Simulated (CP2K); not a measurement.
# CHClFGeN (SMILES N#[C][GeH]([F])[Cl]) at revPBE-D3(BJ)/TZV2P-MOLOPT-PBE-GTH (core potential)

What is the energy change on altering one bond length of CHClFGeN at revPBE-D3(BJ)/TZV2P-MOLOPT-PBE-GTH (core potential)? 

Program for the calculation: CP2K 2026.2.

## (1) The system as given

CHClFGeN: 6 atoms, total charge 0, spin state singlet. SMILES: `N#[C][GeH]([F])[Cl]`. The shape is that of a PBE0-D4/def2-TZVP optimisation.

Bond lengths: N1–C2 1.151 Å, C2–Ge3 1.913 Å, Ge3–F4 1.718 Å, Ge3–Cl5 2.113 Å, Ge3–H6 1.520 Å. Angles: N1–C2–Ge3 178.0°, C2–Ge3–F4 105.5°, C2–Ge3–Cl5 108.2°, F4–Ge3–Cl5 107.8°, C2–Ge3–H6 113.0°, F4–Ge3–H6 109.5°, Cl5–Ge3–H6 112.5°.

## (2) The energy at revPBE-D3(BJ)/TZV2P-MOLOPT-PBE-GTH (core potential)

The input, molecule.xyz:

```xyz
6

N     -1.036900    -2.307000     0.030700
C     -0.544000    -1.267300     0.040100
Ge     0.237100     0.477900     0.107700
F      1.896000     0.253800    -0.276600
Cl    -0.627600     1.648100    -1.423900
H      0.117300     1.130400     1.475800
```

The input, job.inp:

```
&GLOBAL
  PROJECT job
  RUN_TYPE ENERGY
  PRINT_LEVEL MEDIUM
&END GLOBAL
&FORCE_EVAL
  METHOD QS
  &DFT
    BASIS_SET_FILE_NAME BASIS_MOLOPT_UZH
    POTENTIAL_FILE_NAME POTENTIAL_UZH
    # Quickstep
    &QS
      METHOD GPW
      EPS_DEFAULT 1.0E-10
    &END QS
    &MGRID
      CUTOFF 400
      REL_CUTOFF 50
      NGRIDS 4
    &END MGRID
    &POISSON
      PERIODIC NONE
      POISSON_SOLVER MULTIPOLE
    &END POISSON
    # self-consistent field
    &SCF
      SCF_GUESS ATOMIC
      EPS_SCF 1.0E-06
      MAX_SCF 50
      &OT
        MINIMIZER DIIS
        PRECONDITIONER FULL_ALL
      &END OT
      &OUTER_SCF
        EPS_SCF 1.0E-06
        MAX_SCF 8
      &END OUTER_SCF
    &END SCF
    # functional
    &XC
      &XC_FUNCTIONAL
        &PBE
          PARAMETRIZATION REVPBE
        &END PBE
      &END XC_FUNCTIONAL
      &VDW_POTENTIAL
        POTENTIAL_TYPE PAIR_POTENTIAL
        &PAIR_POTENTIAL
          TYPE DFTD3(BJ)
          PARAMETER_FILE_NAME dftd3.dat
          REFERENCE_FUNCTIONAL revPBE
          R_CUTOFF 15
        &END PAIR_POTENTIAL
      &END VDW_POTENTIAL
    &END XC
    # extra output
    &PRINT
      &MOMENTS
        PERIODIC F
        REFERENCE COM
        MAX_MOMENT 1
      &END MOMENTS
      &MO_CUBES
        NLUMO 3
        NHOMO -1
        WRITE_CUBE F
      &END MO_CUBES
      &HIRSHFELD OFF
      &END HIRSHFELD
    &END PRINT
  &END DFT
  &SUBSYS
    &CELL
      ABC 9.9 11 9.9
      PERIODIC NONE
    &END CELL
    &TOPOLOGY
      COORD_FILE_NAME molecule.xyz
      COORD_FILE_FORMAT XYZ
      &CENTER_COORDINATES
      &END CENTER_COORDINATES
    &END TOPOLOGY
    &KIND N
      BASIS_SET TZV2P-MOLOPT-PBE-GTH-q5
      POTENTIAL GTH-PBE-q5
    &END KIND
    &KIND C
      BASIS_SET TZV2P-MOLOPT-PBE-GTH-q4
      POTENTIAL GTH-PBE-q4
    &END KIND
    &KIND Ge
      BASIS_SET TZV2P-MOLOPT-PBE-GTH-q4
      POTENTIAL GTH-PBE-q4
    &END KIND
    &KIND F
      BASIS_SET TZV2P-MOLOPT-PBE-GTH-q7
      POTENTIAL GTH-PBE-q7
    &END KIND
    &KIND Cl
      BASIS_SET TZV2P-MOLOPT-PBE-GTH-q7
      POTENTIAL GTH-PBE-q7
    &END KIND
    &KIND H
      BASIS_SET TZV2P-MOLOPT-PBE-GTH-q1
      POTENTIAL GTH-PBE-q1
    &END KIND
  &END SUBSYS
&END FORCE_EVAL
```

Started as:

```sh
$ OMP_NUM_THREADS=1 cp2k.psmp -i job.inp > job.out 2>&1
```

Output:

```text
CP2K| version string:                                       CP2K version 2026.2
[...]
 GLOBAL| Method name                                                        CP2K
[...]
 GLOBAL| Run type                                                         ENERGY
[...]
 DFT| Spin restricted Kohn-Sham (RKS) calculation                            RKS
 DFT| Multiplicity                                                             1
[...]
 DFT| Charge                                                                   0
[...]
 FUNCTIONAL| PBE:
[...]
 QS| Method:                                                                 GPW
[...]
 QS| Density cutoff [a.u.]:                                                200.0
[...]
 QS| Relative density cutoff [a.u.]:                                        25.0
[...]
                             - Atoms:                                          6
[...]
                             - Spherical basis functions:                    159
[...]
 Number of electrons:                                                         28
[...]
     1 OT DIIS     0.15E+00    1.5     0.16151487       -56.7741788501 -5.68E+01
[...]
    40 OT DIIS     0.15E+00    2.0     0.00000066       -59.4600348747 -1.93E-10
  *** SCF run converged in    40 steps ***
[...]
  Overlap energy of the core charge distribution:               0.00000904783898
  Self energy of the core charge distribution:               -145.99199630797480
  Core Hamiltonian energy:                                     39.58328581224573
  Hartree energy:                                              60.30479555493816
  Exchange-correlation energy:                                -13.34406360289414
  Dispersion energy:                                           -0.01206537884705
  Total energy:                                               -59.46003487469315
[...]
                     Mulliken Population Analysis
 #  Atom  Element  Kind  Atomic population                           Net charge
       1     N        1          5.528713                             -0.528713
       2     C        2          3.701374                              0.298626
       3     Ge       3          2.866508                              1.133492
       4     F        4          7.453022                             -0.453022
       5     Cl       5          7.338412                             -0.338412
       6     H        6          1.111972                             -0.111972
 # Total charge                             28.000000                 -0.000000
[...]
  Dipole moment [Debye]
    X= -0.4848924E-01 Y=  0.2557542E+01 Z=  0.1452115E+01  Total=      2.9414299
[...]
 WARNING : did not converge in ot_eigensolver
 number of iterations          299  exceeded maximum
 current gradient / target gradient   3.2930553401115621E-004  /    1.0000000000000001E-005
[...]
 HOMO - LUMO gap [eV] :    6.164591
 ENERGY| Total FORCE_EVAL ( QS ) energy [hartree]            -59.460034874693150
[...]
```

Wall time 75 s (1 thread of Intel Xeon Platinum 8375C at 2.90GHz (Ice Lake), shared host); peak memory 0.85 GiB.

## (3) The distorted shape, same level

The input, mol.inp:

```
&GLOBAL
 PROJECT mol
 RUN_TYPE ENERGY
 PRINT_LEVEL MEDIUM
&END GLOBAL
&FORCE_EVAL
 METHOD QUICKSTEP
 &DFT
  BASIS_SET_FILE_NAME BASIS_MOLOPT_UZH
  POTENTIAL_FILE_NAME POTENTIAL_UZH
  &QS
   METHOD GPW
   EPS_DEFAULT 1.0E-10
  &END QS
  &MGRID
   CUTOFF 400
   REL_CUTOFF 50
   NGRIDS 4
  &END MGRID
  &POISSON
   PERIODIC NONE
   POISSON_SOLVER MULTIPOLE
  &END POISSON
  &SCF
   SCF_GUESS ATOMIC
   EPS_SCF 1.0E-06
   MAX_SCF 150
   ADDED_MOS 5
   &DIAGONALIZATION
    ALGORITHM STANDARD
   &END DIAGONALIZATION
   &MIXING
    METHOD BROYDEN_MIXING
    ALPHA 0.3
    NBUFFER 8
   &END MIXING
  &END SCF
  &XC
   &XC_FUNCTIONAL
    &PBE
     PARAMETRIZATION REVPBE
    &END PBE
   &END XC_FUNCTIONAL
   &VDW_POTENTIAL
    POTENTIAL_TYPE PAIR_POTENTIAL
    &PAIR_POTENTIAL
     TYPE DFTD3(BJ)
     PARAMETER_FILE_NAME dftd3.dat
     REFERENCE_FUNCTIONAL revPBE
     R_CUTOFF 15
    &END PAIR_POTENTIAL
   &END VDW_POTENTIAL
  &END XC
  &PRINT
   &MOMENTS
    PERIODIC F
    REFERENCE COM
    MAX_MOMENT 1
   &END MOMENTS
   &MO ON
    ENERGIES T
    OCCUPATION_NUMBERS T
    NDIGITS 6
    &EACH
     QS_SCF 0
    &END EACH
    ADD_LAST NUMERIC
   &END MO
   &HIRSHFELD OFF
   &END HIRSHFELD
  &END PRINT
 &END DFT
 &SUBSYS
  &CELL
   ABC 11.3 11 9.9
   PERIODIC NONE
  &END CELL
  &COORD
   UNIT bohr
   N     -4.4673031    -4.0208137     0.6389807
   C     -3.5358571    -2.0560655     0.6567441
   Ge    -2.0597920     1.2418845     0.7844896
   F      3.5829207     0.4796125    -0.5226982
   Cl    -3.6938382     3.4532421    -2.1098150
   H     -2.2861812     2.4749308     3.3698239
  &END COORD
  &TOPOLOGY
   &CENTER_COORDINATES
   &END CENTER_COORDINATES
  &END TOPOLOGY
  &KIND N
   BASIS_SET TZV2P-MOLOPT-PBE-GTH-q5
   POTENTIAL GTH-PBE-q5
  &END KIND
  &KIND C
   BASIS_SET TZV2P-MOLOPT-PBE-GTH-q4
   POTENTIAL GTH-PBE-q4
  &END KIND
  &KIND Ge
   BASIS_SET TZV2P-MOLOPT-PBE-GTH-q4
   POTENTIAL GTH-PBE-q4
  &END KIND
  &KIND F
   BASIS_SET TZV2P-MOLOPT-PBE-GTH-q7
   POTENTIAL GTH-PBE-q7
  &END KIND
  &KIND Cl
   BASIS_SET TZV2P-MOLOPT-PBE-GTH-q7
   POTENTIAL GTH-PBE-q7
  &END KIND
  &KIND H
   BASIS_SET TZV2P-MOLOPT-PBE-GTH-q1
   POTENTIAL GTH-PBE-q1
  &END KIND
 &END SUBSYS
&END FORCE_EVAL
```

Started as:

```sh
$ OMP_NUM_THREADS=1 cp2k.psmp mol.inp > mol.out
```

Output:

```text
CP2K| version string:                                       CP2K version 2026.2
[...]
 GLOBAL| Method name                                                        CP2K
[...]
 GLOBAL| Run type                                                         ENERGY
[...]
 DFT| Spin restricted Kohn-Sham (RKS) calculation                            RKS
 DFT| Multiplicity                                                             1
[...]
 DFT| Charge                                                                   0
[...]
 FUNCTIONAL| PBE:
[...]
 QS| Method:                                                                 GPW
[...]
 QS| Density cutoff [a.u.]:                                                200.0
[...]
 QS| Relative density cutoff [a.u.]:                                        25.0
[...]
                             - Atoms:                                          6
[...]
                             - Spherical basis functions:                    159
[...]
 Number of electrons:                                                         28
[...]
     1 NoMix/Diag. 0.30E+00    1.8     1.09186053       -58.9381173147 -5.89E+01
[...]
    26 Broy./Diag. 0.30E+00    2.4     0.00000055       -59.3184368410 -1.43E-08
  *** SCF run converged in    26 steps ***
[...]
  Overlap energy of the core charge distribution:               0.00000884140028
  Self energy of the core charge distribution:               -145.99199630797480
  Core Hamiltonian energy:                                     39.20811284239603
  Hartree energy:                                              60.65722755843588
  Exchange-correlation energy:                                -13.18011935731154
  Dispersion energy:                                           -0.01167041791357
  Total energy:                                               -59.31843684096772
[...]
                     Mulliken Population Analysis
 #  Atom  Element  Kind  Atomic population                           Net charge
       1     N        1          5.491315                             -0.491315
       2     C        2          3.686943                              0.313057
       3     Ge       3          3.052099                              0.947901
       4     F        4          7.460935                             -0.460935
       5     Cl       5          7.228180                             -0.228180
       6     H        6          1.080529                             -0.080529
 # Total charge                             28.000000                  0.000000
[...]
  Dipole moment [Debye]
    X= -0.4796388E+01 Y=  0.3041041E+01 Z=  0.2005343E+01  Total=      6.0228456
 ENERGY| Total FORCE_EVAL ( QS ) energy [hartree]            -59.318436840967721
[...]
```

Wall time 70 s (1 thread of Intel Xeon Platinum 8375C at 2.90GHz (Ice Lake), shared host); peak memory 1.6 GiB.

## (4) Summary of results

At revPBE-D3(BJ)/TZV2P-MOLOPT-PBE-GTH (core potential):

| quantity | value |
| --- | --- |
| first shape: total energy | -59.46003 Eh |
| first shape: dipole moment | 2.94 D |
| first shape: HOMO energy | -8.50 eV |
| first shape: LUMO energy | -2.34 eV |
| first shape: HOMO–LUMO gap | 6.16 eV |
| first shape: dispersion energy | -31.68 kJ/mol |
| distorted shape: total energy | -59.31844 Eh |
| distorted shape: dipole moment | 6.02 D |
| distorted shape: HOMO energy | -6.64 eV |
| distorted shape: LUMO energy | -6.13 eV |
| distorted shape: HOMO–LUMO gap | 0.51 eV |
| distorted shape: dispersion energy | -30.64 kJ/mol |
| energy change with the Ge3–F4 bond stretched from 1.718 to 3.092 Å | 3.853 eV |

What this shows: One bond (distorted shape) is far stretched, which a spin-restricted single reference describes badly; a broken-symmetry solution may lie lower. With the Ge3–F4 bond stretched from 1.718 to 3.092 Å the energy rises by 3.85 eV (372 kJ/mol). The first shape isn't relaxed at this level, so the change isn't measured from a minimum. A restricted reference can't describe the breaking bond well at this length.
